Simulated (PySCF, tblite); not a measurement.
# C₂H₂Br radical: geometry, infrared bands and EPR parameters

Aim: predict the infrared bands and EPR parameters of C₂H₂Br radical (`C=[C]Br`).

The runs use tblite 0.8.0 and PySCF 2.14.0, with density-fitted response routines of our own; the level of theory stands in each step. All values are computed, except where a source is named. Atoms count from 0, in the outputs and in this text.

### 1 The starting structure

5 atoms, charge 0, multiplicity 2; geometry from: force field or distance geometry start.

Bonds of the start (Å): C0–C1 1.28, C1–Br2 1.92, C0–H3 1.10, C0–H4 1.09.

### 2 Geometry optimisation with GFN2-xTB

The job: settings as JSON, then the geometry in Å.

```
{"job": {"kind": "relax", "xc": "GFN2-xTB", "basis": "xTB"}, "charge": 0, "multiplicity": 2}
C     -0.663700     0.102500    -0.020200
C      0.604000    -0.091400     0.004400
Br     2.502400    -0.395700     0.066600
H     -1.072800     1.061300    -0.366100
H     -1.361300    -0.673800     0.298000
```

The run is started by

```
$ OMP_NUM_THREADS=1 python probes_run.py task.json out
```

One launch serves the whole session: the jobs run in the order shown.

**Question.** This job is followed by: GFN2-xTB harmonic vibrations, gas phase; UKS B3LYP, def2-TZVP-core on Br, pcH-1 on C H, non-relativistic, mean-field spin-orbit, GIAO. Predict these results of the whole session: strongest single infrared mode (GFN2-xTB); zero-point energy (GFN2-xTB); g(iso) (B3LYP); ⟨S²⟩; largest a(iso); potential on the surface of density 0.002 e/bohr³, 1st and 99th percentile.

**Answer**, as computed:

| quantity | value |
| --- | --- |
| strongest single infrared mode (GFN2-xTB) | 1717 cm⁻¹, 121 km/mol |
| zero-point energy (GFN2-xTB) | 17.4 kcal/mol |
| g(iso) (B3LYP) | 2.01142 |
| ⟨S²⟩ | 0.759 (exact 0.75) |
| largest a(iso) | 13C on C1, 465.9 MHz |
| potential on the surface of density 0.002 e/bohr³, 1st and 99th percentile | -0.45 V and 1.10 V |

In words: Relaxing lowered the energy by 0.489 eV in 127 steps; the close pair that moved most is C1–Br2, from 1.924 to 1.827 Å. No mode is imaginary among the 9: a minimum at this level. The strongest single mode, at 1717 cm⁻¹, moves mainly C1 and C0. Unscaled tight-binding wavenumbers are off by several per cent, some by more. Its intensities can rank the bands wrongly. Most of the unpaired spin sits on C1 (0.89 e). The isotropic g lies 9.1 ppt above the free-electron value. The hyperfine terms hold no scalar relativity, which the heavier nuclei need. The conformer search found further structures of the same energy, which may be mirror or relabelled copies of this one.

Wall-clock times with 5 atoms in the input: PySCF, 27 s, on one thread of Arm Neoverse V2. The hosts were shared, so the times are rough.
